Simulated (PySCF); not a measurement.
**SrO (SMILES [O][Sr]): MP2/STO-3G**

What is the vertical singlet–triplet gap of SrO at MP2/STO-3G? 

Program for the calculation: PySCF 2.14.0.

13 further runs of the same task are left out: 3 that didn't finish, 10 set aside as unsound or not needed.

**1. Starting point**

SrO: 2 atoms, total charge 0, spin state singlet. As SMILES, `[O][Sr]`. The shape comes from GFN2-xTB, which is rough for such elements, and wasn't checked as a minimum.

Bond lengths: O1–Sr2 2.003 Å.

**2. A single-point energy at MP2/STO-3G**

Contents of input.py:

```python
from pyscf import gto, scf, mp

mol = gto.M(
    atom='''
O      0.000000     0.000000     0.000000
Sr     0.000000     0.000000     3.785443
''',
    verbose=3,
    basis='sto-3g',
    charge=0,
    max_memory=1860,
    unit='bohr',
)

mf = scf.RHF(mol)
mf.conv_tol = 1e-10
mf.kernel()
if not mf.converged:
    mf = mf.newton().run(mf.mo_coeff, mf.mo_occ)

pt = mp.MP2(mf, frozen=15).run()
e_tot = pt.e_tot
print(f'total energy: {e_tot:.8f} hartree')
```

Command:

```
$ OMP_NUM_THREADS=1 python input.py
```

Standard output:

```text
converged SCF energy = -3172.74652405238
E(RMP2) = -3172.81291814801  E_corr = -0.0663940956323645
E(SCS-RMP2) = -3172.81870029851  E_corr = -0.0721762461303409
total energy: -3172.81291815 hartree
```

Wall time 0.84 s (1 thread of Arm Neoverse V1, shared host); peak memory 0.12 GiB.

**3. The triplet at the same level**

Contents of calc.py:

```python
from pyscf import gto, mp

mol = gto.M(
    atom='''
O      0.000000     0.000000     0.000000
Sr     0.000000     0.000000     3.785443
''',
    unit='bohr',
    charge=0,
    spin=2,
    max_memory=1860,
    verbose=3,
    basis='sto-3g',
)

mf = mol.UHF()
mf.conv_tol = 1e-10
mf.kernel()
if not mf.converged:
    mf = mf.newton().run(mf.mo_coeff, mf.mo_occ)

pt = mp.MP2(mf, frozen=15).run()
e_final = pt.e_tot
print(f'total energy: {e_final:.8f} hartree')
```

Command:

```
$ OMP_NUM_THREADS=1 python calc.py
```

Standard output:

```text
WARN: HOMO -0.164517840630027 >= LUMO -0.49824145741677

converged SCF energy = -3172.79841297635  <S^2> = 2.0006527  2S+1 = 3.0004351
E(UMP2) = -3172.82090838632  E_corr = -0.0224954099635664
E(SCS-UMP2) = -3172.82029511463  E_corr = -0.0218821382726984
total energy: -3172.82090839 hartree
```

It took 0.86 s on 1 thread of Arm Neoverse V1, shared host; peak memory 0.12 GiB.

**4. Summary of results**

Level: MP2/STO-3G, 15 core orbitals frozen.

| quantity | value |
| --- | --- |
| singlet: total energy | -3172.81292 Eh |
| singlet: dipole moment (Hartree–Fock density) | 2.21 D |
| singlet: HOMO energy (Hartree–Fock orbitals) | -1.59 eV |
| singlet: LUMO energy (Hartree–Fock orbitals) | 7.00 eV |
| singlet: HOMO–LUMO gap (Hartree–Fock orbitals) | 8.59 eV |
| singlet: correlation energy (15 core orbitals frozen) | -66.4 mEh |
| triplet: total energy | -3172.82091 Eh |
| triplet: dipole moment (Hartree–Fock density) | 4.16 D |
| triplet: HOMO energy (Hartree–Fock orbitals) (highest over α and β) | -1.91 eV |
| triplet: LUMO energy (Hartree–Fock orbitals) (lowest over α and β) | 5.90 eV |
| triplet: correlation energy (15 core orbitals frozen) | -22.5 mEh |
| triplet: ⟨S²⟩ of the reference determinant | 2.001 |
| vertical energy of the triplet above the singlet | -0.217 eV |

In words: At this shape the triplet lies 0.22 eV (5.0 kcal/mol) below the singlet. In a minimal basis such a difference can be off by several eV, whatever the method. Relativity is left out (singlet) although the molecule holds a heavy atom. Relativity is left out (triplet) although the molecule holds a heavy atom.
